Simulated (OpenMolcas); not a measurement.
# C2H2Se (selenoketene): CPF/3-21G, part 2 of 2

OpenMolcas 26.06.

## 3. The distorted shape, same level

coord.xyz reads:

```xyz
5

C      0.423246    -0.415423    -0.199260
C     -0.528357     0.462251     0.175729
Se    -1.656853     1.541079     0.651997
H      1.289098    -0.104871    -0.675721
H      0.367708    -1.554407     0.088905
```

run.input reads:

```
* C2H2Se CPF
>>> EXPORT MOLCAS_PRINT=2

&gateway
 coord=coord.xyz
 basis=3-21G
 group=NoSym

&seward

&scf
 prorbitals=1 1

&motra
 frozen=11

&guga
 electrons=26
 spin=1
 inactive=13
 active=0
 ciall=1

&cpf
 cpf
```

Run with:

```sh
$ export MOLCAS_MEM=1860
$ pymolcas run.input > run.log
```

Log:

```text
--- Start Module: gateway ---

                                              &GATEWAY

                       available to each process: 1.9 GB of memory, 1 thread

++    Symmetry information:
      ---------------------

                    Character Table for C1

                             E
                    a        1  x, y, xy, Rz, z, xz, Ry, yz, Rx, I
--

++    Basis set information:
      ----------------------

      Basis set label: C.3-21G.........

      Electronic valence basis set:
      ------------------
      Associated Effective Charge   6.000000 au
      Associated Actual Charge      6.000000 au
      Nuclear Model: Point charge

      Shell  nPrim  nBasis  Cartesian Spherical Contaminant
         s       6       3        X
         p       3       2        X

      Basis set label: SE.3-21G.........

      Electronic valence basis set:
      ------------------
      Associated Effective Charge  34.000000 au
      Associated Actual Charge     34.000000 au
      Nuclear Model: Point charge

      Shell  nPrim  nBasis  Cartesian Spherical Contaminant
         s      12       5        X
         p       9       4        X
         d       3       1        X

      Basis set label: H.3-21G.........

      Electronic valence basis set:
      ------------------
      Associated Effective Charge   1.000000 au
      Associated Actual Charge      1.000000 au
      Nuclear Model: Point charge

      Shell  nPrim  nBasis  Cartesian Spherical Contaminant
         s       3       2        X
--

++    Molecular structure info:
      -------------------------

                    ************************************************
                    **** Cartesian Coordinates / bohr, angstrom ****
                    ************************************************

     Center  Label                x              y              z                     x              y              z
        1      C1               0.799819      -0.785036      -0.376547              0.423246      -0.415423      -0.199260
        2      C2              -0.998450       0.873528       0.332080             -0.528357       0.462251       0.175729
        3      SE3             -3.130998       2.912217       1.232096             -1.656853       1.541079       0.651997
        4      H4               2.436042      -0.198177      -1.276928              1.289098      -0.104871      -0.675721
        5      H5               0.694867      -2.937404       0.168006              0.367708      -1.554407       0.088905

                    ***************************************
                    *    InterNuclear Distances / bohr    *
                    ***************************************

               1 C1            2 C2            3 SE3           4 H4            5 H5
    1 C1       0.000000
    2 C2       2.546911        0.000000
    3 SE3      5.631051        3.084485        0.000000
    4 H4       1.957630        3.941217        6.852860        0.000000
    5 H5       2.222665        4.173421        7.070191        3.552870        0.000000

                    *******************************************
                    *    InterNuclear Distances / angstrom    *
                    *******************************************

               1 C1            2 C2            3 SE3           4 H4            5 H5
    1 C1       0.000000
    2 C2       1.347767        0.000000
    3 SE3      2.979824        1.632239        0.000000
    4 H4       1.035933        2.085602        3.626378        0.000000
    5 H5       1.176184        2.208479        3.741384        1.880098        0.000000

                    **************************************
                    *    Valence Bond Angles / degree    *
                    **************************************
                          Atom centers                 Phi
                      2 C2       1 C1       4 H4       121.53
                      2 C2       1 C1       5 H5       121.94
                      4 H4       1 C1       5 H5       116.26
--

            Nuclear Potential Energy            135.27618017 au

--- Stop Module: gateway /rc=_RC_ALL_IS_WELL_ ---

--- Start Module: seward ---

                                              &SEWARD

                       available to each process: 1.9 GB of memory, 1 thread

               SEWARD will generate:
                  Multipole Moment integrals up to order  2
                  Kinetic Energy integrals
                  Nuclear Attraction integrals (point charge)
                  One-Electron Hamiltonian integrals
                  Velocity integrals
                  Orbital angular momentum around ( -2.3548   2.1772   0.9139 )
                  Velocity quadrupole around ( -2.3548   2.1772   0.9139 )
                  Two-Electron Repulsion integrals

                   Integrals are discarded if absolute value <: 1.00E-14
                   Integral cutoff threshold is set to       <: 1.00E-16

            Nuclear Potential Energy            135.27618017 au

      Basis set specifications :
      Symmetry species         a
      Basis functions           45

--- Stop Module: seward /rc=_RC_ALL_IS_WELL_ ---

--- Start Module: scf ---

                                                &SCF

                       available to each process: 1.9 GB of memory, 1 thread

++    Input section:
      --------------

      Header of the integral files:

[... 10 lines left out ...]
      Nuclear repulsion energy =  135.27618017
[... 40 lines left out ...]
++ Convergence information
                                   SCF        iterations: Energy and convergence statistics
[... 18 lines left out ...]
       Convergence after  11 Iterations
[... 3 lines left out ...]
 *                                             SCF/KS-DFT Program, Final results                                             *
 *                                                       Final Results                                                       *
[... 59 lines left out ...]
      Dipole Moment (debye):
[... 19 lines left out ...]
      *** WARNING: Default frozen orbitals is overwritten by user input.
[... 17 lines left out ...]
      Nuclear repulsion energy =  135.27618017
[... 103 lines left out ...]
      Nuclear repulsion energy =  135.27618017
[... 80 lines left out ...]
  ITER      TOTAL ENERGY          CORR ENERGY           DECREASE
[... 6 lines left out ...]
     CALCULATION CONVERGED

     FINAL CPF ENERGY        -2465.14225312
     FINAL CORRELATION ENERGY   -0.26072611  REFERENCE ENERGY   -2464.88152701
     SUM OF SQUARED CPX(BAR)    0.1764

     FIRST ORDER RELATIVISTIC CORRECTIONS
     MASS-VELOCITY               0.00000000
     1-EL DARWIN CONTACT         0.00000000
     TOTAL REL. CORRECTION       0.00000000
     TOTAL REL. ENERGY       -2465.14225312

      PRINTOUT OF CI-COEFFICIENTS LARGER THAN      0.05

      WAVE FUNCTION NOT NORMALIZED

      CONFIGURATION      1   COEFFICIENT  1.000000   REFERENCE

      ORBITALS       0  0  1  2  3  4  5  6  7  8  9 10 11 12 13
      OCCUPATION     0  0  2  2  2  2  2  2  2  2  2  2  2  2  2
      SPIN-COUPLING  0  0  3  3  3  3  3  3  3  3  3  3  3  3  3
      SYMMETRY       0  0  1  1  1  1  1  1  1  1  1  1  1  1  1

      CONFIGURATION    233   COEFFICIENT -0.066560   DOUBLET

      ORBITALS       0 14  1  2  3  4  5  6  7  8  9 10 11 12 13
      OCCUPATION     0  1  2  2  2  2  2  2  2  2  2  2  2  1  2
      SPIN-COUPLING  0  1  3  3  3  3  3  3  3  3  3  3  3  2  3
      SYMMETRY       0  1  1  1  1  1  1  1  1  1  1  1  1  1  1

      CONFIGURATION  17141   COEFFICIENT  0.052102   TRIPLET

      ORBITALS      14 16  1  2  3  4  5  6  7  8  9 10 11 12 13
      OCCUPATION     1  1  2  2  2  2  2  2  2  2  2  1  2  1  2
      SPIN-COUPLING  1  2  3  3  3  3  3  3  3  3  3  2  3  2  3
      SYMMETRY       1  1  1  1  1  1  1  1  1  1  1  1  1  1  1

      CONFIGURATION  18063   COEFFICIENT  0.063120   TRIPLET

      ORBITALS      14 15  1  2  3  4  5  6  7  8  9 10 11 12 13
      OCCUPATION     1  1  2  2  2  2  2  2  2  2  2  2  2  1  1
      SPIN-COUPLING  1  2  3  3  3  3  3  3  3  3  3  3  3  2  2
      SYMMETRY       1  1  1  1  1  1  1  1  1  1  1  1  1  1  1

      CONFIGURATION  37930   COEFFICIENT -0.057498   SINGLET

      ORBITALS       0 15  1  2  3  4  5  6  7  8  9 10 11 12 13
      OCCUPATION     0  2  2  2  2  2  2  2  2  2  2  2  0  2  2
      SPIN-COUPLING  0  3  3  3  3  3  3  3  3  3  3  3  0  3  3
      SYMMETRY       0  1  1  1  1  1  1  1  1  1  1  1  1  1  1

      CONFIGURATION  38160   COEFFICIENT -0.062486   SINGLET

      ORBITALS      14 15  1  2  3  4  5  6  7  8  9 10 11 12 13
      OCCUPATION     1  1  2  2  2  2  2  2  2  2  2  2  1  1  2
      SPIN-COUPLING  1  2  3  3  3  3  3  3  3  3  3  3  1  2  3
      SYMMETRY       1  1  1  1  1  1  1  1  1  1  1  1  1  1  1

      CONFIGURATION  38392   COEFFICIENT  0.068065   SINGLET

      ORBITALS       0 15  1  2  3  4  5  6  7  8  9 10 11 12 13
      OCCUPATION     0  2  2  2  2  2  2  2  2  2  2  2  1  2  1
      SPIN-COUPLING  0  3  3  3  3  3  3  3  3  3  3  3  1  3  2
      SYMMETRY       0  1  1  1  1  1  1  1  1  1  1  1  1  1  1

      CONFIGURATION  38621   COEFFICIENT -0.104867   SINGLET

      ORBITALS       0 14  1  2  3  4  5  6  7  8  9 10 11 12 13
      OCCUPATION     0  2  2  2  2  2  2  2  2  2  2  2  2  0  2
      SPIN-COUPLING  0  3  3  3  3  3  3  3  3  3  3  3  3  0  3
      SYMMETRY       0  1  1  1  1  1  1  1  1  1  1  1  1  1  1

      CONFIGURATION  39085   COEFFICIENT -0.082191   SINGLET

      ORBITALS       0 34  1  2  3  4  5  6  7  8  9 10 11 12 13
      OCCUPATION     0  2  2  2  2  2  2  2  2  2  2  2  2  1  1
      SPIN-COUPLING  0  3  3  3  3  3  3  3  3  3  3  3  3  1  2
      SYMMETRY       0  1  1  1  1  1  1  1  1  1  1  1  1  1  1

++    Molecular orbitals:
      -------------------

      Title:  CPF natural orbitals

      Molecular orbitals for symmetry species 1: a

          Orbital            1         2         3         4         5         6         7         8         9        10
          Occ. No.          2.0000    2.0000    2.0000    2.0000    2.0000    2.0000    2.0000    2.0000    2.0000    2.0000

        1 C1     1s         0.0000   -0.0000    0.0002    0.0000    0.0000   -0.0006    0.9869    0.0001    0.0000   -0.0000
[... 43 lines of this table left out ...]
       45 H5     *s        -0.0000    0.0000   -0.0002   -0.0002    0.0000    0.0018    0.0097   -0.0001   -0.0000    0.0001

          Orbital           11        12        13        14        15        16        17        18        19        20
          Occ. No.          2.0000    1.9999    1.9999    1.9999    1.9999    1.9998    1.9893    1.9795    1.9758    1.9702

        1 C1     1s        -0.0000    0.0001    0.0000   -0.0001   -0.0001    0.0014   -0.0092    0.1964    0.0041   -0.0088
[... 43 lines of this table left out ...]
       45 H5     *s        -0.0000   -0.0001   -0.0000   -0.0004    0.0146   -0.0026   -0.0044   -0.0126   -0.0019   -0.0300

          Orbital           21        22        23        24        25        26        27        28        29        30
          Occ. No.          1.9667    1.9642    1.9154    1.9082    0.0984    0.0876    0.0335    0.0264    0.0192    0.0172

        1 C1     1s        -0.0486   -0.0364    0.0007   -0.0074    0.0080    0.0046    0.0985    0.1330   -0.1150    0.0289
[... 43 lines of this table left out ...]
       45 H5     *s         0.0366    0.2479    0.0641    0.0015    0.0148    0.0820    0.1254    0.7075    0.2695    0.0021

          Orbital           31        32        33        34        35        36        37        38        39        40
          Occ. No.          0.0067    0.0065    0.0063    0.0049    0.0049    0.0040    0.0034    0.0031    0.0027    0.0019

        1 C1     1s         0.0007    0.0020    0.0023    0.0044   -0.0043    0.0010    0.0094    0.0036   -0.0040    0.0078
[... 43 lines of this table left out ...]
       45 H5     *s         0.0024    0.0031    0.0018    0.1001    0.0766    0.0232    0.2953   -0.0090    0.2155   -0.2792

          Orbital           41        42        43        44
          Occ. No.          0.0019    0.0010    0.0010    0.0007

        1 C1     1s         0.0029    0.0134   -0.0461    0.0596
[... 43 lines of this table left out ...]
       45 H5     *s         0.1187    1.4432    1.5334    0.9201
--

++    Molecular charges:
      ------------------

      Mulliken charges per centre and basis function type
      ---------------------------------------------------

                C1      C2      SE3     H4      H5
      1s       1.9867  1.9880  2.0003  0.4842  0.4217
      2s       0.3931  0.4359  2.0049  0.0000  0.0000
      2px      0.5707  0.5523  1.9974  0.0000  0.0000
[... 22 lines of this table left out ...]
      N-E     -0.4729 -0.4385  0.4950  0.2210  0.1954

      Total electronic charge=   48.000000

      Total            charge=    0.000000
--

++    Molecular properties:
      ---------------------

      Dipole Moment (debye):
      Origin of the operator (angstrom)=   -1.2461    1.1521    0.4836
                   X=  2.5104E-01               Y= -1.4815E-01               Z=  1.7996E-02           Total=  2.9205E-01
      Quadrupole Moment (debye*angstrom):
      Origin of the operator (angstrom)=   -1.2461    1.1521    0.4836
                  XX= -2.8697E+01              XY= -1.2115E+00              XZ= -2.0152E+00              YY= -2.8056E+01
                  YZ= -3.9947E-01              ZZ= -3.1993E+01
      In traceless form (debye*angstrom)
                  XX=  1.3273E+00              XY= -1.8172E+00              XZ= -3.0228E+00              YY=  2.2888E+00
                  YZ= -5.9921E-01              ZZ= -3.6161E+00
--

--- Stop Module: cpf /rc=_RC_ALL_IS_WELL_ ---

.##################.
.# Happy landing! #.
.##################.

    Timing: Wall=2.71 User=2.13 System=0.57
```

Wall time 3 s (1 thread of Arm Neoverse V1, shared host); peak memory 0.38 GiB.

## 4. Summary of results

This closing draws on all 2 parts.

At CPF/3-21G, 11 core orbitals frozen:

```
                                                     quantity           value
                                    first shape: total energy  -2465.15754 Eh
              first shape: dipole moment (mean-field density)          1.75 D
             first shape: HOMO energy (Hartree–Fock orbitals)        -8.38 eV
             first shape: LUMO energy (Hartree–Fock orbitals)         1.56 eV
           first shape: HOMO–LUMO gap (Hartree–Fock orbitals)         9.94 eV
    first shape: correlation energy (11 core orbitals frozen)      -257.4 mEh
                                distorted shape: total energy  -2465.14225 Eh
          distorted shape: dipole moment (mean-field density)          1.25 D
         distorted shape: HOMO energy (Hartree–Fock orbitals)        -8.22 eV
         distorted shape: LUMO energy (Hartree–Fock orbitals)         1.63 eV
       distorted shape: HOMO–LUMO gap (Hartree–Fock orbitals)         9.85 eV
distorted shape: correlation energy (11 core orbitals frozen)      -260.7 mEh
                       energy change with the atoms displaced        0.416 eV
```

In words: With the atoms displaced the energy rises by 0.42 eV (9.6 kcal/mol). The first shape isn't relaxed at this level, so the change isn't measured from a minimum. Mulliken charges (first shape) of the mean-field density run from -0.58 on C1 to +0.42 on Se3; they depend strongly on the basis.
